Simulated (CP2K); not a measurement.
**C2H7NSi (SMILES NC1C[SiH2]1) at PBE0/TZV2P-MOLOPT-PBE0-GTH (core potential)**

Aim: the energy change on altering one bond length of C2H7NSi at PBE0/TZV2P-MOLOPT-PBE0-GTH (core potential), from 2 runs. 

Program for the calculation: CP2K 2026.2.

## Step 1: Starting point

C2H7NSi has 11 atoms, charge 0, and is taken as a singlet. SMILES: `NC1C[SiH2]1`. Geometry: relaxed at PBE0-D4/def2-TZVP. This is one conformer, not always the lowest.

Bond lengths: N1–C2 1.437 Å, C2–C3 1.539 Å, C2–Si4 1.862 Å, C3–Si4 1.848 Å, N1–H5 1.011 Å, N1–H6 1.014 Å, C2–H7 1.094 Å, C3–H8 1.085 Å, C3–H9 1.086 Å, Si4–H10 1.479 Å, Si4–H11 1.476 Å. Some angles: N1–C2–C3 114.5°, N1–C2–Si4 118.4°, C3–C2–Si4 65.0°, C2–C3–Si4 65.9°, C2–Si4–C3 49.0°, N1–C2–H7 118.0°, C3–C2–H7 113.0°, Si4–C2–H7 116.4°, C2–N1–H5 111.6°, C2–N1–H6 111.3°.

## Step 2: A single-point energy at PBE0/TZV2P-MOLOPT-PBE0-GTH (core potential)

job.inp

```
&FORCE_EVAL
  METHOD QS
  &DFT
    BASIS_SET_FILE_NAME BASIS_MOLOPT_UZH
    BASIS_SET_FILE_NAME BASIS_ADMM_UZH
    POTENTIAL_FILE_NAME POTENTIAL_UZH
    # Quickstep
    &QS
      METHOD GPW
      EPS_DEFAULT 1.0E-10
    &END QS
    &MGRID
      CUTOFF 400
      REL_CUTOFF 50
      NGRIDS 4
    &END MGRID
    &POISSON
      PERIODIC NONE
      POISSON_SOLVER MULTIPOLE
    &END POISSON
    # SCF settings
    &SCF
      SCF_GUESS ATOMIC
      EPS_SCF 1.0E-06
      MAX_SCF 40
      &OT
        MINIMIZER CG
        PRECONDITIONER FULL_ALL
      &END OT
      &OUTER_SCF
        EPS_SCF 1.0E-06
        MAX_SCF 8
      &END OUTER_SCF
    &END SCF
    # exchange and correlation
    &XC
      &XC_FUNCTIONAL
        &PBE
          SCALE_X 0.75
          SCALE_C 1.0
        &END PBE
      &END XC_FUNCTIONAL
      &HF
        FRACTION 0.25
        &SCREENING
          EPS_SCHWARZ 1.0E-09
        &END SCREENING
        &MEMORY
          MAX_MEMORY 1050
        &END MEMORY
      &END HF
    &END XC
    &AUXILIARY_DENSITY_MATRIX_METHOD
      ADMM_TYPE ADMMS
      EXCH_CORRECTION_FUNC PBEX
    &END AUXILIARY_DENSITY_MATRIX_METHOD
    # extra output
    &PRINT
      &MOMENTS
        PERIODIC F
        REFERENCE COM
        MAX_MOMENT 1
      &END MOMENTS
      &MO_CUBES
        NLUMO 1
        NHOMO -1
        WRITE_CUBE F
      &END MO_CUBES
      &HIRSHFELD OFF
      &END HIRSHFELD
    &END PRINT
  &END DFT
  &SUBSYS
    &CELL
      ABC 11.1 10.3 10.3
      PERIODIC NONE
    &END CELL
    &COORD
      SCALED T
      N    0.35634685   0.60136408   0.45422816
      C    0.48114865   0.57818932   0.48326699
      C    0.50349099   0.47070388   0.58426699
      Si   0.55294144   0.42835437   0.41821845
      H    0.34614865   0.64623786   0.36764563
      H    0.31699550   0.65722816   0.52332524
      H    0.54000450   0.66234466   0.49624757
      H    0.56916667   0.49089806   0.65961650
      H    0.42204955   0.42436408   0.61974272
      H    0.68300450   0.42990777   0.38711165
      H    0.47954505   0.33765534   0.34038350
    &END COORD
    &KIND N
      BASIS_SET ORB TZV2P-MOLOPT-PBE0-GTH-q5
      BASIS_SET AUX_FIT admm-tzp-q5
      POTENTIAL GTH-PBE0-q5
    &END KIND
    &KIND C
      BASIS_SET ORB TZV2P-MOLOPT-PBE0-GTH-q4
      BASIS_SET AUX_FIT admm-tzp-q4
      POTENTIAL GTH-PBE0-q4
    &END KIND
    &KIND Si
      BASIS_SET ORB TZV2P-MOLOPT-PBE0-GTH-q4
      BASIS_SET AUX_FIT admm-tzp-q4
      POTENTIAL GTH-PBE0-q4
    &END KIND
    &KIND H
      BASIS_SET ORB TZV2P-MOLOPT-PBE0-GTH-q1
      BASIS_SET AUX_FIT admm-tzp-q1
      POTENTIAL GTH-PBE0-q1
    &END KIND
  &END SUBSYS
&END FORCE_EVAL
&GLOBAL
  PROJECT_NAME job
  RUN_TYPE ENERGY
  PRINT_LEVEL MEDIUM
&END GLOBAL
```

The run is started by

```
$ OMP_NUM_THREADS=1 cp2k.psmp job.inp > job.out
```

Output:

```text
CP2K| version string:                                       CP2K version 2026.2
[...]
 GLOBAL| Method name                                                        CP2K
[...]
 GLOBAL| Run type                                                         ENERGY
[...]
 DFT| Spin restricted Kohn-Sham (RKS) calculation                            RKS
 DFT| Multiplicity                                                             1
[...]
 DFT| Charge                                                                   0
[...]
 FUNCTIONAL| PBE:
 QS| Method:                                                                 GPW
[...]
 QS| Density cutoff [a.u.]:                                                200.0
[...]
 QS| Relative density cutoff [a.u.]:                                        25.0
[...]
                             - Atoms:                                         11
[...]
                             - Spherical basis functions:                    214
[...]
 Number of electrons:                                                         24
[...]
     1 OT CG       0.15E+00    8.0     0.13406926       -26.1559889873 -2.62E+01
[...]
    28 OT CG       0.11E+00    6.8     0.00000096       -29.3572014217 -3.51E-10
  *** SCF run converged in    28 steps ***
[...]
  Overlap energy of the core charge distribution:               0.00000136984795
  Self energy of the core charge distribution:                -71.33507611537125
  Core Hamiltonian energy:                                     21.34352758077791
  Hartree energy:                                              30.38228907165178
  Exchange-correlation energy:                                 -7.51214920734363
  Hartree-Fock Exchange energy:                                -2.23579412129115
  Total energy:                                               -29.35720142172840
[...]
                     Mulliken Population Analysis
 #  Atom  Element  Kind  Atomic population                           Net charge
       1     N        1          5.214132                             -0.214132
       2     C        2          4.132295                             -0.132295
       3     C        2          4.257277                             -0.257277
       4     Si       3          3.632822                              0.367178
       5     H        4          0.918648                              0.081352
       6     H        4          0.926734                              0.073266
       7     H        4          0.946824                              0.053176
       8     H        4          0.935300                              0.064700
       9     H        4          0.923825                              0.076175
      10     H        4          1.058747                             -0.058747
      11     H        4          1.053396                             -0.053396
 # Total charge                             24.000000                  0.000000
[...]
  Dipole moment [Debye]
    X=  0.2295644E+00 Y=  0.1190239E+01 Z=  0.5142282E-01  Total=      1.2132655
[...]
 WARNING : did not converge in ot_eigensolver
 number of iterations          299  exceeded maximum
 current gradient / target gradient   1.9220963195133774E-004  /    1.0000000000000001E-005
[...]
 HOMO - LUMO gap [eV] :    6.840251
 ENERGY| Total FORCE_EVAL ( QS ) energy [hartree]            -29.357201421728405
[...]
```

Run time: 4.1 min. Hardware: 1 thread of Intel Xeon at 2.70GHz, shared host; peak memory 1.1 GiB.

## Step 3: The distorted shape

job.inp

```
&global
  project_name job
  run_type ENERGY
  print_level MEDIUM
&end global

&force_eval
  method QUICKSTEP
  &dft
    basis_set_file_name BASIS_MOLOPT_UZH
    basis_set_file_name BASIS_ADMM_UZH
    potential_file_name POTENTIAL_UZH
    charge 0
    multiplicity 1
    &qs
      method GPW
      eps_default 1.0E-10
    &end qs
    # plane-wave cutoff in Ry
    &mgrid
      cutoff 400
      rel_cutoff 50
      ngrids 4
    &end mgrid
    # isolated system
    &poisson
      periodic NONE
      poisson_solver MULTIPOLE
    &end poisson
    &scf
      scf_guess ATOMIC
      eps_scf 1.0E-06
      max_scf 50
      &ot ON
        minimizer DIIS
        preconditioner FULL_SINGLE_INVERSE
      &end ot
      &outer_scf
        eps_scf 1.0E-06
        max_scf 5
      &end outer_scf
    &end scf
    &xc
      &xc_functional
        &pbe
          scale_x 0.75
          scale_c 1.0
        &end pbe
      &end xc_functional
      # exact exchange
      &hf
        fraction 0.25
        &screening
          eps_schwarz 1.0E-09
          screen_on_initial_p F
        &end screening
        &interaction_potential
          potential_type COULOMB
        &end interaction_potential
        &memory
          max_memory 1050
        &end memory
      &end hf
    &end xc
    &auxiliary_density_matrix_method
      admm_type ADMMS
      exch_correction_func PBEX
    &end auxiliary_density_matrix_method
    # extra output
    &print
      &moments
        periodic F
        reference COM
        max_moment 1
      &end moments
      &mo_cubes
        nlumo 5
        nhomo -1
        write_cube F
      &end mo_cubes
      &hirshfeld OFF
      &end hirshfeld
    &end print
  &end dft
  # structure
  &subsys
    &cell
      abc [angstrom] 11.1 10.6 10.3
      periodic NONE
    &end cell
    &coord
      UNIT bohr
      N     -2.8972922     1.0697192    -0.6695451
      C     -0.2794546     0.6186415    -0.1043280
      C      0.1891975    -1.4734743     1.8615541
      Si     1.2264682    -2.2977728    -1.3704445
      H     -3.1112092     1.9431506    -2.3548028
      H     -3.7227246     2.1570676     0.6753730
      H      1.3254539     2.7480397     0.2241215
      H      1.5668078    -1.0804112     3.3281705
      H     -1.5191149    -2.3754405     2.5520600
      H      3.9546658    -2.2675372    -1.9759128
      H     -0.3130917    -4.0631549    -2.8854379
    &end coord
    &topology
      &center_coordinates
      &end center_coordinates
    &end topology
    &kind N
      basis_set ORB TZV2P-MOLOPT-PBE0-GTH-q5
      basis_set AUX_FIT admm-tzp-q5
      potential GTH-PBE0-q5
    &end kind
    &kind C
      basis_set ORB TZV2P-MOLOPT-PBE0-GTH-q4
      basis_set AUX_FIT admm-tzp-q4
      potential GTH-PBE0-q4
    &end kind
    &kind Si
      basis_set ORB TZV2P-MOLOPT-PBE0-GTH-q4
      basis_set AUX_FIT admm-tzp-q4
      potential GTH-PBE0-q4
    &end kind
    &kind H
      basis_set ORB TZV2P-MOLOPT-PBE0-GTH-q1
      basis_set AUX_FIT admm-tzp-q1
      potential GTH-PBE0-q1
    &end kind
  &end subsys
&end force_eval
```

The run is started by

```
$ OMP_NUM_THREADS=1 cp2k.psmp -i job.inp > job.out 2>&1
```

Output (excerpt; [...] marks lines left out):

```text
CP2K| version string:                                       CP2K version 2026.2
[...]
 GLOBAL| Method name                                                        CP2K
[...]
 GLOBAL| Run type                                                         ENERGY
[...]
 DFT| Spin restricted Kohn-Sham (RKS) calculation                            RKS
 DFT| Multiplicity                                                             1
[...]
 DFT| Charge                                                                   0
[...]
 FUNCTIONAL| PBE:
 QS| Method:                                                                 GPW
[...]
 QS| Density cutoff [a.u.]:                                                200.0
[...]
 QS| Relative density cutoff [a.u.]:                                        25.0
[...]
                             - Atoms:                                         11
[...]
                             - Spherical basis functions:                    214
[...]
 Number of electrons:                                                         24
[...]
     1 OT DIIS     0.80E-01    7.9     0.10368908       -26.3800335366 -2.64E+01
[...]
    49 OT DIIS     0.80E-01    5.1     0.00000088       -29.3219906002 -4.09E-10
  *** SCF run converged in    49 steps ***
[...]
  Overlap energy of the core charge distribution:               0.00000104897658
  Self energy of the core charge distribution:                -71.33507611537125
  Core Hamiltonian energy:                                     21.09063647398796
  Hartree energy:                                              30.57552702041860
  Exchange-correlation energy:                                 -7.44303895989799
  Hartree-Fock Exchange energy:                                -2.21004006830663
  Total energy:                                               -29.32199060019272
[...]
                     Mulliken Population Analysis
 #  Atom  Element  Kind  Atomic population                           Net charge
       1     N        1          5.195110                             -0.195110
       2     C        2          4.175624                             -0.175624
       3     C        2          4.239099                             -0.239099
[...]
  Dipole moment [Debye]
    X= -0.1102249E+00 Y=  0.8265148E+00 Z= -0.1722547E-01  Total=      0.8340102
[...]
 HOMO - LUMO gap [eV] :    6.681701
 ENERGY| Total FORCE_EVAL ( QS ) energy [hartree]            -29.321990600192716
[...]
```

Run time: 4.4 min. Hardware: 1 thread of Intel Xeon at 2.70GHz, shared host; peak memory 1.1 GiB.

## Step 4: What came out

At PBE0/TZV2P-MOLOPT-PBE0-GTH (core potential):

```
                                                         quantity         value
                                        first shape: total energy  -29.35720 Eh
                                       first shape: dipole moment        1.21 D
                                         first shape: HOMO energy      -6.31 eV
                                         first shape: LUMO energy       0.53 eV
                                       first shape: HOMO–LUMO gap       6.84 eV
                                    distorted shape: total energy  -29.32199 Eh
                                   distorted shape: dipole moment        0.83 D
                                     distorted shape: HOMO energy      -6.31 eV
                                     distorted shape: LUMO energy       0.37 eV
                                   distorted shape: HOMO–LUMO gap       6.68 eV
energy change with the C2–H7 bond stretched from 1.094 to 1.422 Å      0.958 eV
```

In words: With the C2–H7 bond stretched from 1.094 to 1.422 Å the energy rises by 0.96 eV (92.4 kJ/mol).
